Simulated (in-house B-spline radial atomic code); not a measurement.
**Hs¹⁰⁺: excited configurations in jj coupling**

Aim: the energies of several excited configurations of Hs¹⁰⁺ above a reference configuration, each from its own self-consistent run.

Program: in-house B-spline radial atomic code version 1. Level of theory: Dirac-Hartree-Fock, average of configuration, Fermi nucleus, basis-set limit. These are calculated values, not measurements, unless marked.

### Step 1. What is computed

| Item | Value |
| --- | --- |
| element | hassium (Z = 108) |
| charge | +10 |
| electrons | 98 |
| configuration | 1s2 2s2 2p6 3s2 3p6 3d10 4s2 4p6 4d10 4f14 5s2 5p6 5d10 5f-6 5f+6 6s2 6p6 |
| Hamiltonian | Dirac-Coulomb |
| nucleus | Fermi, rms radius 5.967 fm |

In configurations, a minus sign after the shell means j = l − 1/2 and a plus sign j = l + 1/2; the count of electrons follows.

Settings, as recorded:

```ini
Z = 108
electrons = 98.0
configuration = 1s2 2s2 2p6 3s2 3p6 3d10 4s2 4p6 4d10 4f14 5s2 5p6 5d10 5f-6 5f+6 6s2 6p6
hamiltonian = dirac
method = hf
spin_polarised = False
nucleus = fermi
rms_radius = 5.966643181944908
mass_number = 269
atomic_mass = 269.133649
speed_of_light = 137.035999084
```

The reference is known from an earlier run: -42811.931512 hartree in all. Up to eight levels, counted from the top:

```tsv
orbital	occupation	energy (eV)	<r> (bohr)
5p3/2	4	-572.17	0.5803
5d3/2	4	-420.25	0.6198
5d5/2	6	-392.35	0.6443
6s1/2	2	-269.04	0.9958
6p1/2	2	-228.86	1.051
5f5/2	6	-213.33	0.7522
5f7/2	6	-207.56	0.7682
6p3/2	4	-188.60	1.224
```

### Step 2. 1s2 2s2 2p6 3s2 3p6 3d10 4s2 4p6 4d10 4f-6 4f+7 5s2 5p6 5d10 5f-5 5f+7 6s2 6p6 8f+1

Settings, as recorded:

```ini
Z = 108
electrons = 98.0
configuration = 1s2 2s2 2p6 3s2 3p6 3d10 4s2 4p6 4d10 4f-6 4f+7 5s2 5p6 5d10 5f-5 5f+7 6s2 6p6 8f+1
hamiltonian = dirac
method = hf
spin_polarised = False
nucleus = fermi
rms_radius = 5.966643181944908
mass_number = 269
atomic_mass = 269.133649
speed_of_light = 137.035999084
```

The program writes no log. Results of the run, from its result record (rounded, main fields):

```text
{
  "status": "converged",
  "scf [iteration, energy, orbital gradient]": [
    [1, -42711.9223889, 3.48],
    [2, -42759.5724571, 2.67],
    [3, -42775.0906115, 0.351],
    [4, -42776.0949382, 0.132],
    [5, -42776.2125553, 0.0374],
    [6, -42776.2246569, 0.0105],
    [7, -42776.2264826, 0.00569],
    [8, -42776.2267033, 0.000587],
    [9, -42776.2267081, 0.000255],
    [10, -42776.2267085, 9.53e-05],
    [11, -42776.2267085, 1.12e-05],
    [12, -42776.2267085, 6.46e-06],
    [13, -42776.2267085, 1.36e-06],
    [14, -42776.2267085, 2.36e-07]
  ],
  "energy [hartree]": {"total": -42776.2267085, "kinetic": 58701.4417778, "nuclear": -115592.465538, "coulomb": 14731.8589982, "exact_exchange": -617.061946403},
  "breit [hartree]": {"gaunt": 76.8332, "retardation": -7.867675, "frequency_dependence": -2.167702},
  "qed [hartree]": {"self_energy": 71.54622, "uehling": -23.73958, "wichmann_kroll": 1.466488},
  "recoil [hartree]": 0.04418043,
  "total_with_corrections [hartree]": -42660.1115819,
  "orbitals [hartree, bohr; first row names the columns]": [
    ["name", "occ", "eps", "<r>"],
    ["1s1/2", 2.0, -6420.0492, 0.010518],
    ["2s1/2", 2.0, -1296.1507, 0.043181],
    ["2p1/2", 2.0, -1257.8176, 0.033927],
    ["2p3/2", 4.0, -933.05801, 0.04657],
    ["3s1/2", 2.0, -353.34062, 0.1138],
    ["3p1/2", 2.0, -335.4125, 0.10571],
    ["3p3/2", 4.0, -256.90649, 0.12814],
    ["3d3/2", 4.0, -229.51145, 0.10962],
    ["3d5/2", 6.0, -215.50275, 0.11581],
    ["4s1/2", 2.0, -106.13163, 0.24406],
    ["4p1/2", 2.0, -97.564309, 0.24007],
    ["4p3/2", 4.0, -75.12416, 0.28033],
    ["4d3/2", 4.0, -61.855827, 0.27223],
    ["4d5/2", 6.0, -57.959335, 0.28342],
    ["4f5/2", 6.0, -40.647983, 0.26305],
    ["4f7/2", 7.0, -37.861193, 0.26147],
    ["5s1/2", 2.0, -32.200172, 0.48694],
    ["5p1/2", 2.0, -28.362505, 0.49678],
    ["5p3/2", 4.0, -22.088998, 0.57485],
    ["5d3/2", 4.0, -16.371478, 0.61117],
    ["5d5/2", 6.0, -15.434682, 0.63537],
    ["5f5/2", 5.0, -8.6963765, 0.72976],
    ["5f7/2", 7.0, -10.17403, 0.75114],
    ["6s1/2", 2.0, -10.565373, 0.97881],
    ["6p1/2", 2.0, -9.037223, 1.0304],
    ["6p3/2", 4.0, -7.4954082, 1.1939],
    ["8f7/2", 1.0, -1.521829, 4.932]
  ],
  "sum_r [bohr^k]": {"-1": 1070.908, "1": 43.8906, "2": 55.51069},
  "energy_minus_base [hartree]": 35.7048038,
  "energy_minus_base_with_corrections [hartree]": 35.7148145
}
```

Run time: 3.1 s. Hardware: 1 thread, shared host.

energy_minus_base is the energy less that of the reference run.

### Step 3. Configuration 1s2 2s2 2p6 3s2 3p6 3d10 4s2 4p6 4d10 4f14 5s2 5p6 5d10 5f-3 5f+8 6s2 6p6 8d-1

Settings, as recorded:

```ini
Z = 108
electrons = 98.0
configuration = 1s2 2s2 2p6 3s2 3p6 3d10 4s2 4p6 4d10 4f14 5s2 5p6 5d10 5f-3 5f+8 6s2 6p6 8d-1
hamiltonian = dirac
method = hf
spin_polarised = False
nucleus = fermi
rms_radius = 5.966643181944908
mass_number = 269
atomic_mass = 269.133649
speed_of_light = 137.035999084
```

Result record:

```text
{
  "status": "converged",
  "scf [iteration, energy, orbital gradient]": [
    [1, -42750.4299274, 3.48],
    [2, -42794.1839944, 0.915],
    [3, -42804.9468069, 0.284],
    [4, -42805.7650839, 0.0989],
    [5, -42805.8457378, 0.0303],
    [6, -42805.8556248, 0.00868],
    [7, -42805.8569588, 0.000433],
    [8, -42805.8569614, 0.000107],
    [9, -42805.8569616, 2.49e-06],
    [10, -42805.8569616, 3.77e-07]
  ],
  "energy [hartree]": {"total": -42805.8569616, "kinetic": 58724.7220726, "nuclear": -115719.828901, "coulomb": 14810.2044546, "exact_exchange": -620.954587414},
  "breit [hartree]": {"gaunt": 76.82897, "retardation": -7.866865, "frequency_dependence": -2.166741},
  "qed [hartree]": {"self_energy": 71.53689, "uehling": -23.7367, "wichmann_kroll": 1.46631},
  "recoil [hartree]": 0.04417311,
  "total_with_corrections [hartree]": -42689.7509281,
  "orbitals [hartree, bohr; first row names the columns]": [
    ["name", "occ", "eps", "<r>"],
    ["1s1/2", 2.0, -6418.8372, 0.010518],
    ["2s1/2", 2.0, -1294.8695, 0.043179],
    ["2p1/2", 2.0, -1256.5531, 0.033925],
    ["2p3/2", 4.0, -931.77034, 0.046569],
    ["3s1/2", 2.0, -351.995, 0.11381],
    ["3p1/2", 2.0, -334.03676, 0.10571],
    ["3p3/2", 4.0, -255.60451, 0.12817],
    ["3d3/2", 4.0, -228.11284, 0.10962],
    ["3d5/2", 6.0, -214.23064, 0.11587],
    ["4s1/2", 2.0, -105.0934, 0.24454],
    ["4p1/2", 2.0, -96.479257, 0.24061],
    ["4p3/2", 4.0, -74.239961, 0.28117],
    ["4d3/2", 4.0, -60.87556, 0.2733],
    ["4d5/2", 6.0, -57.140044, 0.28457],
    ["4f5/2", 6.0, -39.567374, 0.26491],
    ["4f7/2", 8.0, -38.558358, 0.26974],
    ["5s1/2", 2.0, -31.778726, 0.4896],
    ["5p1/2", 2.0, -27.896525, 0.49954],
    ["5p3/2", 4.0, -21.810632, 0.57877],
    ["5d3/2", 4.0, -15.953975, 0.61621],
    ["5d5/2", 6.0, -15.245427, 0.64106],
    ["5f5/2", 3.0, -8.4662249, 0.7415],
    ["5f7/2", 8.0, -8.3367122, 0.75546],
    ["6s1/2", 2.0, -10.459696, 0.98388],
    ["6p1/2", 2.0, -8.9168574, 1.0373],
    ["6p3/2", 4.0, -7.4195147, 1.1992],
    ["8d3/2", 1.0, -1.9656344, 4.0033]
  ],
  "sum_r [bohr^k]": {"-1": 1072.088, "1": 42.8051, "2": 45.99521},
  "energy_minus_base [hartree]": 6.07455082,
  "energy_minus_base_with_corrections [hartree]": 6.07546822
}
```

It took 2.5 s on 1 thread, shared host.

### Step 4. Run with 1s2 2s2 2p6 3s2 3p6 3d10 4s2 4p6 4d10 4f14 5s2 5p6 5d10 5f-4 5f+8 6s2 6p-2 6p+3 8g-1

Settings, as recorded:

```ini
Z = 108
electrons = 98.0
configuration = 1s2 2s2 2p6 3s2 3p6 3d10 4s2 4p6 4d10 4f14 5s2 5p6 5d10 5f-4 5f+8 6s2 6p-2 6p+3 8g-1
hamiltonian = dirac
method = hf
spin_polarised = False
nucleus = fermi
rms_radius = 5.966643181944908
mass_number = 269
atomic_mass = 269.133649
speed_of_light = 137.035999084
```

Result record:

```text
{
  "status": "converged",
  "scf [iteration, energy, orbital gradient]": [
    [1, -42749.3461155, 3.48],
    [2, -42792.9227836, 1.05],
    [3, -42804.793375, 0.289],
    [4, -42805.6410148, 0.0992],
    [5, -42805.7203139, 0.0343],
    [6, -42805.7307787, 0.0105],
    [7, -42805.7323309, 0.00044],
    [8, -42805.7323327, 0.000108],
    [9, -42805.7323328, 2.84e-06],
    [10, -42805.7323328, 3.07e-07]
  ],
  "energy [hartree]": {"total": -42805.7323328, "kinetic": 58723.0463356, "nuclear": -115735.291803, "coulomb": 14827.7017791, "exact_exchange": -621.188644727},
  "breit [hartree]": {"gaunt": 76.81265, "retardation": -7.863609, "frequency_dependence": -2.164411},
  "qed [hartree]": {"self_energy": 71.53149, "uehling": -23.73631, "wichmann_kroll": 1.46628},
  "recoil [hartree]": 0.04416108,
  "total_with_corrections [hartree]": -42689.6420709,
  "orbitals [hartree, bohr; first row names the columns]": [
    ["name", "occ", "eps", "<r>"],
    ["1s1/2", 2.0, -6418.6836, 0.010518],
    ["2s1/2", 2.0, -1294.6776, 0.043179],
    ["2p1/2", 2.0, -1256.3724, 0.033925],
    ["2p3/2", 4.0, -931.57306, 0.046568],
    ["3s1/2", 2.0, -351.76469, 0.11381],
    ["3p1/2", 2.0, -333.81632, 0.10571],
    ["3p3/2", 4.0, -255.36976, 0.12817],
    ["3d3/2", 4.0, -227.89836, 0.10962],
    ["3d5/2", 6.0, -213.9966, 0.11587],
    ["4s1/2", 2.0, -104.86696, 0.24457],
    ["4p1/2", 2.0, -96.258633, 0.24063],
    ["4p3/2", 4.0, -74.015553, 0.28122],
    ["4d3/2", 4.0, -60.660213, 0.27335],
    ["4d5/2", 6.0, -56.919156, 0.2846],
    ["4f5/2", 6.0, -39.363958, 0.26494],
    ["4f7/2", 8.0, -38.332323, 0.26981],
    ["5s1/2", 2.0, -31.578525, 0.49025],
    ["5p1/2", 2.0, -27.729052, 0.5004],
    ["5p3/2", 4.0, -21.628781, 0.58085],
    ["5d3/2", 4.0, -15.864619, 0.61855],
    ["5d5/2", 6.0, -15.084752, 0.64326],
    ["5f5/2", 4.0, -8.3597709, 0.74848],
    ["5f7/2", 8.0, -8.2071534, 0.76276],
    ["6s1/2", 2.0, -10.354278, 0.98821],
    ["6p1/2", 2.0, -8.8725634, 1.044],
    ["6p3/2", 3.0, -7.408546, 1.2084],
    ["8g7/2", 1.0, -1.0610804, 6.6994]
  ],
  "sum_r [bohr^k]": {"-1": 1072.231, "1": 45.21486, "2": 79.45729},
  "energy_minus_base [hartree]": 6.19917959,
  "energy_minus_base_with_corrections [hartree]": 6.1843255
}
```

Run time: 2.9 s. Hardware: 1 thread, shared host.

Radial density 4πr²n(r) and radial functions P(r) = rR(r):

```tsv
r (bohr)	4πr²n	5f7/2	6p3/2	8g7/2
0.00176	100.9	0.0000	0.0079	0.0000
0.00290	146.9	0.0000	0.0185	0.0000
0.00477	183.0	0.0000	0.0416	0.0000
0.00787	184.0	0.0002	0.0872	0.0000
0.0130	160.5	0.0010	0.1613	0.0000
0.0214	183.9	0.0058	0.2334	0.0000
0.0353	215.8	0.0293	0.1895	0.0001
0.0582	178.7	0.1220	-0.0967	0.0008
0.0959	219.1	0.3723	-0.3212	0.0049
0.158	148.8	0.6904	0.1570	0.0235
0.261	155.3	0.4304	0.3381	0.0799
0.430	65.61	-0.7104	-0.5953	0.1851
0.708	49.92	-1.2727	0.1347	0.2833
1.17	14.44	-0.6377	1.1208	0.2411
1.93	0.7789	-0.0948	0.4024	-0.1567
3.17	0.008936	-0.0022	0.0175	-0.0888
5.23	0.03425	0.0000	0.0000	0.1851
8.63	0.1926	0.0000	0.0000	-0.4389
14.2	0.0001731	0.0000	0.0000	-0.0132
23.4	1.060e-11	0.0000	0.0000	0.0000
```

Clear maxima of the radial density (full grid of the record): 0.0061, 0.035, 0.096, 0.20, 4.1, 8.6 bohr.

X-ray form factor of the spherical density:

```tsv
sinθ/λ (1/Å)	f (electrons)
0	98.000
0.1	95.055
0.2	89.649
0.3	82.202
0.4	74.133
0.6	59.960
0.8	49.873
1	42.785
1.4	33.198
1.8	26.311
2.5	17.996
4	11.455
6	6.881
```

[end of part 1 of 2]
